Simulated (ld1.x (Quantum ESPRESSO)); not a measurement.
**Tb, PAW: a sweep of the rcutus of the f waves**

One potential is built and tested. Then the rcutus of the f waves is changed, to learn what it costs or gains.

The numbers are computed with ld1.x (Quantum ESPRESSO) 7.5 (PBE, fully relativistic, spin-unpolarised reference atom).

1 further run of the same task is left out (it didn't finish).

## (1) The design

The settings as typed:

```json
{
 "element": "terbium (Tb, Z = 65)",
 "type": "PAW",
 "frozen core": "[Kr] 4d10",
 "valence charge": "19",
 "reference configuration": "4f9 5s2 5p6 5d0 6s2 6p0",
 "partial waves": "5s (bound): rcut 1.70, rcutus 1.85 bohr; 6s (bound): rcut 1.70, rcutus 1.85 bohr; 5p (bound): rcut 2.35, rcutus 2.60 bohr; 6p (bound, empty): rcut 2.35, rcutus 2.60 bohr; 5d (bound, empty): rcut 1.90, rcutus 2.60 bohr; 5d channel at 1.35 Ry: rcut 1.90, rcutus 2.60 bohr; 4f (bound): rcut 1.30, rcutus 1.50 bohr; 4f channel at 2.95 Ry: rcut 1.30, rcutus 1.50 bohr",
 "local potential": "all-electron potential smoothed inside 2.35 bohr (lloc = -1)",
 "core correction": "Bessel-smoothed model core inside 0.95 bohr",
 "augmentation charge": "PSQ, inside the norm-conserving radii"
}
```

The nodes and maxima of the atom's own shells, from an earlier all-electron run, set the scale for the radii.

All-electron outer shells of the reference configuration (PBE, scalar-relativistic, ld1.x):

```
shell  level (eV)  outermost node (bohr)  outermost maximum (bohr)
   4p     -280.37                   0.28                      0.53
   4d     -146.92                   0.26                      0.55
   5s      -47.48                   0.64                      1.18
   5p      -24.83                   0.69                      1.35
   6s       -3.70                   1.60                      3.54
   4f       -3.03                      –                      0.56
   5d       -1.30                   0.78                      2.12
   6p       -1.17                   1.96                      4.83
```

## (2) Generation of the first potential

File Tb.in:

```
 &input
   title='Tb', zed=65., rel=2, dft='PBE', iswitch=3,
   config='[Xe] 4f9 5d0 6s2 6p0', rel_dist='average',
   nld=7, rlderiv=2.85, eminld=-5.0, emaxld=5.0, deld=0.02
 /
 &inputp
   pseudotype=3, lpaw=.true., tm=.true., lloc=-1, rcloc=2.35,
   nlcc=.true., new_core_ps=.true., rcore=0.95,
   which_augfun='PSQ', rmatch_augfun_nc=.true.,
   file_pseudopw='Tb.UPF', file_wfcaegen='ae.wfc', file_wfcncgen='nc.wfc', file_beta='beta', file_chi='chi', file_wfcusgen='us.wfc'
 /
8
5S  1  0   2.00   0.00  1.70  1.85  0.0
6S  2  0   2.00   0.00  1.70  1.85  0.0
5P  2  1   6.00   0.00  2.35  2.60  0.0
6P  3  1   0.00   0.00  2.35  2.60  0.0
5D  3  2   0.00   0.00  1.90  2.60  0.0
5D  3  2   0.00   1.35  1.90  2.60  0.0
4F  4  3   9.00   0.00  1.30  1.50  0.0
4F  4  3   0.00   2.95  1.30  1.50  0.0
 &test
   configts(1)='4f9 5s2 5p6 5d0 6s2 6p0'
 /
```

Run with:

```
$ ld1.x < Tb.in > Tb.out
```

What the program wrote to Tb.out (without the banner and most projector matrices):

```text
     Program LD1 v.7.5
 classical turning point too close to mesh           4           3           3
 classical turning point too close to mesh           4           3          -4
 classical turning point too close to mesh           5           2           2
 classical turning point too close to mesh           5           2          -3
     --------------------------- All-electron run ----------------------------

     Tb
     dirac relativistic calculation

     atomic number is 65.00
     dft =PBE   lsd =0 sic =0 latt =0  beta=0.20 tr2=1.0E-14
     Exchange-correlation= PBE
                           (   1   4   3   4   0   0   0)
     mesh =1263 r(mesh) =  99.54529 a.u. xmin = -7.00 dx = 0.01250
     1 Ry =  13.60569312 eV, c = 137.03599908

     n l j   nl                  e(Ry)          e(Ha)          e(eV)
     Spin orbit split results
     1 0 0.5 1S 1( 2.00)     -3807.6635     -1903.8317    -51805.9007
     2 0 0.5 2S 1( 2.00)      -630.8508      -315.4254     -8583.1629
     2 1 0.5 2P 1( 2.00)      -599.4437      -299.7219     -8155.8475
     2 1 1.5 2P 1( 4.00)      -544.5678      -272.2839     -7409.2223
     3 0 0.5 3S 1( 2.00)      -139.9165       -69.9583     -1903.6611
     3 1 0.5 3P 1( 2.00)      -126.2727       -63.1364     -1718.0281
     3 1 1.5 3P 1( 4.00)      -114.9439       -57.4720     -1563.8916
     4 0 0.5 4S 1( 2.00)       -27.7108       -13.8554      -377.0252
     4 1 0.5 4P 1( 2.00)       -22.3669       -11.1834      -304.3167
     4 1 1.5 4P 1( 4.00)       -19.8452        -9.9226      -270.0073
     3 2 1.5 3D 1( 4.00)       -91.4642       -45.7321     -1244.4338
     3 2 2.5 3D 1( 6.00)       -88.9928       -44.4964     -1210.8087
     5 0 0.5 5S 1( 2.00)        -3.4841        -1.7420       -47.4032
     5 1 0.5 5P 1( 2.00)        -2.0518        -1.0259       -27.9167
     5 1 1.5 5P 1( 4.00)        -1.7308        -0.8654       -23.5490
     4 2 1.5 4D 1( 4.00)       -11.0521        -5.5261      -150.3720
     4 2 2.5 4D 1( 6.00)       -10.5967        -5.2983      -144.1754
     4 3 2.5 4F 1( 3.86)        -0.2548        -0.1274        -3.4673
     4 3 3.5 4F 1( 5.14)        -0.1972        -0.0986        -2.6833
     5 2 1.5 5D 1( 0.00)        -0.1042        -0.0521        -1.4174
     5 2 2.5 5D 1( 0.00)        -0.0905        -0.0452        -1.2313
     6 0 0.5 6S 1( 2.00)        -0.2724        -0.1362        -3.7057
     6 1 0.5 6P 1( 0.00)        -0.0971        -0.0485        -1.3204
     6 1 1.5 6P 1( 0.00)        -0.0819        -0.0409        -1.1141
     Averaged results
     1 0     1S 1( 2.00)     -3807.6635     -1903.8317    -51805.9007
     2 0     2S 1( 2.00)      -630.8508      -315.4254     -8583.1629
     2 1     2P 1( 6.00)      -562.8598      -281.4299     -7658.0974
     3 0     3S 1( 2.00)      -139.9165       -69.9583     -1903.6611
     3 1     3P 1( 6.00)      -118.7202       -59.3601     -1615.2704
     4 0     4S 1( 2.00)       -27.7108       -13.8554      -377.0252
     4 1     4P 1( 6.00)       -20.6857       -10.3429      -281.4438
     3 2     3D 1(10.00)       -89.9814       -44.9907     -1224.2588
     5 0     5S 1( 2.00)        -3.4841        -1.7420       -47.4032
     5 1     5P 1( 6.00)        -1.8378        -0.9189       -25.0049
     4 2     4D 1(10.00)       -10.7789        -5.3894      -146.6540
     4 3     4F 1( 9.00)        -0.2219        -0.1110        -3.0193
     5 2     5D 1( 0.00)        -0.0960        -0.0480        -1.3057
     6 0     6S 1( 2.00)        -0.2724        -0.1362        -3.7057
     6 1     6P 1( 0.00)        -0.0869        -0.0435        -1.1829

     final scf error:  1.7E-15 reached in  31 iterations

     Etot =  -23437.751524 Ry,  -11718.875762 Ha, -318886.854733 eV

     Ekin =   25637.083315 Ry,   12818.541658 Ha,  348810.288158 eV
     Encl =  -57702.119609 Ry,  -28851.059804 Ha, -785077.331941 eV
     Eh   =    9141.760765 Ry,    4570.880382 Ha,  124379.991568 eV
     Exc  =    -514.475996 Ry,    -257.237998 Ha,   -6999.802518 eV

     normalization and overlap integrals

     s(1S/1S) =  1.000000  <r> =   0.0215  <r2> =    0.0006  r(max) =   0.0136
     s(2S/2S) =  1.000000  <r> =   0.0909  <r2> =    0.0098  r(max) =   0.0772
     s(2P/2P) =  1.000000  <r> =   0.0759  <r2> =    0.0071  r(max) =   0.0586
     s(2P/2P) =  1.000000  <r> =   0.0828  <r2> =    0.0084  r(max) =   0.0648
     s(3S/3S) =  1.000000  <r> =   0.2389  <r2> =    0.0654  r(max) =   0.2205
     s(3P/3P) =  1.000000  <r> =   0.2286  <r2> =    0.0608  r(max) =   0.2071
     s(3P/3P) =  1.000000  <r> =   0.2418  <r2> =    0.0678  r(max) =   0.2205
     s(4S/4S) =  1.000000  <r> =   0.5414  <r2> =    0.3311  r(max) =   0.5031
     s(4P/4P) =  1.000000  <r> =   0.5527  <r2> =    0.3479  r(max) =   0.5095
     s(4P/4P) =  1.000000  <r> =   0.5829  <r2> =    0.3866  r(max) =   0.5356
     s(3D/3D) =  1.000000  <r> =   0.2141  <r2> =    0.0539  r(max) =   0.1739
     s(3D/3D) =  1.000000  <r> =   0.2182  <r2> =    0.0559  r(max) =   0.1783
     s(5S/5S) =  1.000000  <r> =   1.3276  <r2> =    1.9859  r(max) =   1.1772
     s(5P/5P) =  1.000000  <r> =   1.5016  <r2> =    2.5693  r(max) =   1.3010
     s(5P/5P) =  1.000000  <r> =   1.6072  <r2> =    2.9480  r(max) =   1.3677
     s(4D/4D) =  1.000000  <r> =   0.6176  <r2> =    0.4431  r(max) =   0.5423
     s(4D/4D) =  1.000000  <r> =   0.6284  <r2> =    0.4585  r(max) =   0.5491
     s(4F/4F) =  1.000000  <r> =   0.8985  <r2> =    1.1277  r(max) =   0.5561
     s(4F/4F) =  1.000000  <r> =   0.9213  <r2> =    1.2039  r(max) =   0.5561
     s(5D/5D) =  1.000000  <r> =   3.3581  <r2> =   14.5175  r(max) =   2.0920
     s(5D/5D) =  1.000000  <r> =   3.5366  <r2> =   16.1516  r(max) =   2.1719
     s(6S/6S) =  1.000000  <r> =   4.1644  <r2> =   19.7682  r(max) =   3.5364
     s(6P/6P) =  1.000000  <r> =   5.7005  <r2> =   37.5813  r(max) =   4.5980
     s(6P/6P) =  1.000000  <r> =   6.0941  <r2> =   42.9333  r(max) =   4.8945

     ------------------------ End of All-electron run ------------------------

     --------------------- Generating PAW atomic setup --------------------

      Generating local potential from pseudized AE potential:
      Matching radius rcloc =   2.3500

      Local pseudo, rcloc= 2.341 Estimated cut-off energy=     4.56 Ry

      Computing core charge for nlcc:

       r > 0.95 : true rho core
      Core charge pseudized with two Bessel functions
      Integrated core pseudo-charge :  20.35

     Fully relativistic calculation: |psi|^2

     Wfc 5S LC norm =  0.99973040 SC norm =  0.00026953 missing  0.00000007
     Speed at rcutus      0.557 a.u.,  v/c =  0.004064,  (v/c)^2 = -0.00001652

     Wfc 6S LC norm =  0.99997432 SC norm =  0.00002385 missing  0.00000183
     Speed at rcutus      0.238 a.u.,  v/c =  0.001736,  (v/c)^2 =  0.00000301

     Wfc 5P LC norm =  0.99979001 SC norm =  0.00020989 missing  0.00000011
     Speed at rcutus      0.303 a.u.,  v/c =  0.002210,  (v/c)^2 = -0.00000488

     Wfc 5P LC norm =  0.99981585 SC norm =  0.00018359 missing  0.00000055
     Speed at rcutus      0.289 a.u.,  v/c =  0.002107,  (v/c)^2 = -0.00000444

     Wfc 6P LC norm =  0.99998712 SC norm =  0.00001212 missing  0.00000076
     Speed at rcutus      0.231 a.u.,  v/c =  0.001683,  (v/c)^2 =  0.00000283

     Wfc 6P LC norm =  0.99998860 SC norm =  0.00000932 missing  0.00000208
     Speed at rcutus      0.176 a.u.,  v/c =  0.001282,  (v/c)^2 =  0.00000164

     Wfc 5D LC norm =  0.99995204 SC norm =  0.00004765 missing  0.00000031
     Speed at rcutus      0.537 a.u.,  v/c =  0.003916,  (v/c)^2 =  0.00001534

     Wfc 5D LC norm =  0.99995659 SC norm =  0.00003846 missing  0.00000496
     Speed at rcutus      0.530 a.u.,  v/c =  0.003867,  (v/c)^2 =  0.00001495

     Wfc 4F LC norm =  0.99946380 SC norm =  0.00053620 missing  0.00000000
     Speed at rcutus      0.970 a.u.,  v/c =  0.007081,  (v/c)^2 =  0.00005014

     Wfc 4F LC norm =  0.99947751 SC norm =  0.00052216 missing  0.00000033
     Speed at rcutus      0.994 a.u.,  v/c =  0.007253,  (v/c)^2 =  0.00005260
      Wfc-us  5S rcutus= 1.869  Estimated cut-off energy=    15.19 Ry
      Wfc-us  6S rcutus= 1.869  Estimated cut-off energy=    28.87 Ry
      Wfc-us  5P rcutus= 2.587  Estimated cut-off energy=    12.93 Ry
      Wfc-us  5P rcutus= 2.587  Estimated cut-off energy=    12.75 Ry
      Wfc-us  6P rcutus= 2.587  Estimated cut-off energy=    24.15 Ry
      Wfc-us  6P rcutus= 2.587  Estimated cut-off energy=    23.61 Ry
      Wfc-us  5D rcutus= 2.587  Estimated cut-off energy=    16.80 Ry
      Wfc-us  5D rcutus= 2.587  Estimated cut-off energy=    16.74 Ry
      Wfc-us  5D rcutus= 2.587  Estimated cut-off energy=    26.52 Ry
      Wfc-us  5D rcutus= 2.587  Estimated cut-off energy=    25.76 Ry
      Wfc-us  4F rcutus= 1.493  Estimated cut-off energy=    71.48 Ry
      Wfc-us  4F rcutus= 1.493  Estimated cut-off energy=    71.39 Ry
      Wfc-us  4F rcutus= 1.493  Estimated cut-off energy=    62.13 Ry
      Wfc-us  4F rcutus= 1.493  Estimated cut-off energy=    61.93 Ry

     Required augmentation: PSQ   radius:    2.600000

     Q pseudized with Bessel functions
     Expected ecutrho=     358.2016 due to l1=  2   l2=  3

     Estimated PAW energy = -731.225345 Ryd

     The PAW screened D coefficients
     3.71684     1.15850     0.00000     0.00000     0.00000     0.00000
     0.00000     0.00000     0.00000     0.00000     0.00000     0.00000
     0.00000     0.00000
     1.15850     0.34193     0.00000     0.00000     0.00000     0.00000
     0.00000     0.00000     0.00000     0.00000     0.00000     0.00000
     0.00000     0.00000
     0.00000     0.00000    -0.90494     0.00000     0.28266     0.00000
     0.00000     0.00000     0.00000     0.00000     0.00000     0.00000
     0.00000     0.00000
     0.00000     0.00000     0.00000    -0.41042     0.00000     0.24419
     0.00000     0.00000     0.00000     0.00000     0.00000     0.00000
     0.00000     0.00000
     0.00000     0.00000     0.28266     0.00000     0.01716     0.00000
     0.00000     0.00000     0.00000     0.00000     0.00000     0.00000
     0.00000     0.00000
     0.00000     0.00000     0.00000     0.24419     0.00000     0.04354
     0.00000     0.00000     0.00000     0.00000     0.00000     0.00000
     0.00000     0.00000
     0.00000     0.00000     0.00000     0.00000     0.00000     0.00000
    -0.05534     0.00000    -0.03280     0.00000     0.00000     0.00000
     0.00000     0.00000
     0.00000     0.00000     0.00000     0.00000     0.00000     0.00000
     0.00000    -0.03769     0.00000    -0.02122     0.00000     0.00000
     0.00000     0.00000
     0.00000     0.00000     0.00000     0.00000     0.00000     0.00000
    -0.03280     0.00000    -0.06263     0.00000     0.00000     0.00000
     0.00000     0.00000
     0.00000     0.00000     0.00000     0.00000     0.00000     0.00000
     0.00000    -0.02122     0.00000    -0.03219     0.00000     0.00000
     0.00000     0.00000
     0.00000     0.00000     0.00000     0.00000     0.00000     0.00000
     0.00000     0.00000     0.00000     0.00000    -2.84627     0.00000
     0.26820     0.00000
     0.00000     0.00000     0.00000     0.00000     0.00000     0.00000
     0.00000     0.00000     0.00000     0.00000     0.00000    -2.81646
     0.00000     0.22800
     0.00000     0.00000     0.00000     0.00000     0.00000     0.00000
     0.00000     0.00000     0.00000     0.00000     0.26820     0.00000
     0.58162     0.00000
     0.00000     0.00000     0.00000     0.00000     0.00000     0.00000
     0.00000     0.00000     0.00000     0.00000     0.00000     0.22800
     0.00000     0.58489

     The PAW descreened D coefficients (US)
    -1.48449    -0.57600     0.00000     0.00000     0.00000     0.00000
     0.00000     0.00000     0.00000     0.00000     0.00000     0.00000
     0.00000     0.00000
    -0.57600    -0.18234     0.00000     0.00000     0.00000     0.00000
     0.00000     0.00000     0.00000     0.00000     0.00000     0.00000
     0.00000     0.00000
     0.00000     0.00000     2.18526     0.00000    -0.53403     0.00000
     0.00000     0.00000     0.00000     0.00000     0.00000     0.00000
     0.00000     0.00000
     0.00000     0.00000     0.00000     1.22350     0.00000    -0.31486
     0.00000     0.00000     0.00000     0.00000     0.00000     0.00000
     0.00000     0.00000
     0.00000     0.00000    -0.53403     0.00000    -1.28478     0.00000
     0.00000     0.00000     0.00000     0.00000     0.00000     0.00000
     0.00000     0.00000
     0.00000     0.00000     0.00000    -0.31486     0.00000    -0.71040
     0.00000     0.00000     0.00000     0.00000     0.00000     0.00000
     0.00000     0.00000
     0.00000     0.00000     0.00000     0.00000     0.00000     0.00000
    -0.28966     0.00000     0.21716     0.00000     0.00000     0.00000
     0.00000     0.00000
     0.00000     0.00000     0.00000     0.00000     0.00000     0.00000
     0.00000    -0.74721     0.00000     0.18171     0.00000     0.00000
     0.00000     0.00000
     0.00000     0.00000     0.00000     0.00000     0.00000     0.00000
     0.21716     0.00000    -0.06405     0.00000     0.00000     0.00000
     0.00000     0.00000
     0.00000     0.00000     0.00000     0.00000     0.00000     0.00000
     0.00000     0.18171     0.00000    -0.03169     0.00000     0.00000
     0.00000     0.00000
     0.00000     0.00000     0.00000     0.00000     0.00000     0.00000
     0.00000     0.00000     0.00000     0.00000     2.36107     0.00000
     3.30842     0.00000
     0.00000     0.00000     0.00000     0.00000     0.00000     0.00000
     0.00000     0.00000     0.00000     0.00000     0.00000     2.27962
     0.00000     3.26961
     0.00000     0.00000     0.00000     0.00000     0.00000     0.00000
     0.00000     0.00000     0.00000     0.00000     3.30842     0.00000
     2.33686     0.00000
     0.00000     0.00000     0.00000     0.00000     0.00000     0.00000
     0.00000     0.00000     0.00000     0.00000     0.00000     3.26961
     0.00000     2.37780

     ------------------- End of pseudopotential generation -------------------

 classical turning point too close to mesh           4           3           3
 classical turning point too close to mesh           4           3          -4
 classical turning point too close to mesh           5           2           2
 classical turning point too close to mesh           5           2          -3
     [... the all-electron block is printed once more ...]


     Computing logarithmic derivative in   2.84164
     Computing logarithmic derivative in   2.84164
     Computing the partial wave expansion
     R is outside the sphere for l=    0 j= 0.50
     R is outside the sphere for l=    0 j= 0.50
     R is outside the sphere for l=    1 j= 0.50
     R is outside the sphere for l=    1 j= 0.50
     R is outside the sphere for l=    1 j= 1.50
     R is outside the sphere for l=    1 j= 1.50
     R is outside the sphere for l=    2 j= 1.50
     R is outside the sphere for l=    2 j= 1.50
     R is outside the sphere for l=    2 j= 2.50
     R is outside the sphere for l=    2 j= 2.50
     R is outside the sphere for l=    3 j= 2.50
     R is outside the sphere for l=    3 j= 2.50
     R is outside the sphere for l=    3 j= 3.50
     R is outside the sphere for l=    3 j= 3.50

     ---------------------- Testing the pseudopotential ----------------------

     Tb
     dirac relativistic calculation

     atomic number is 65.00   valence charge is 19.00
     dft = SLA  PW   PBX  PBC   lsd =0 sic =0 latt =0  beta=0.20 tr2=1.0E-14
     mesh =1263 r(mesh) =  99.54529 xmin = -7.00 dx = 0.01250

     n l  j  nl             e AE (Ry)       e PS (Ry)    De AE-PS (Ry)
     4 3 2.5 4F   1( 3.86)       -0.25484       -0.25484        0.00000
     4 3 3.5 4F   1( 5.14)       -0.19722       -0.19722        0.00000
     1 0 0.5 5S   1( 2.00)       -3.48407       -3.48407        0.00000
     2 1 0.5 5P   1( 2.00)       -2.05184       -2.05184        0.00000
     2 1 1.5 5P   1( 4.00)       -1.73082       -1.73082        0.00000
     3 2 1.5 5D   1( 0.00)       -0.10417       -0.10417       -0.00000
     3 2 2.5 5D   1( 0.00)       -0.09050       -0.09050        0.00000
     2 0 0.5 6S   1( 2.00)       -0.27237       -0.27237        0.00000
     3 1 0.5 6P   1( 0.00)       -0.09705       -0.09705       -0.00000
     3 1 1.5 6P   1( 0.00)       -0.08189       -0.08189        0.00000

     eps = 8.4E-16  iter =  4

     Etot =  -23437.751524 Ry,  -11718.875762 Ha, -318886.854733 eV
     Etotps =  -731.225341 Ry,    -365.612671 Ha,   -9948.827597 eV

     Ekin =     496.298525 Ry,     248.149263 Ha,    6752.485432 eV
     Encl =    -957.469590 Ry,    -478.734795 Ha,  -13027.037417 eV
     Ehrt =     244.421724 Ry,     122.210862 Ha,    3325.526967 eV
     Ecxc =    -514.476000 Ry,    -257.238000 Ha,   -6999.802579 eV
     (Ecc =     -65.954772 Ry,     -32.977386 Ha,    -897.360384 eV)

     ---------------------- End of pseudopotential test ----------------------
```

Wall time 3.7 s (1 thread, shared host). (Generation and the later configuration tests together.)

(Part 1 of 4 ends here.)
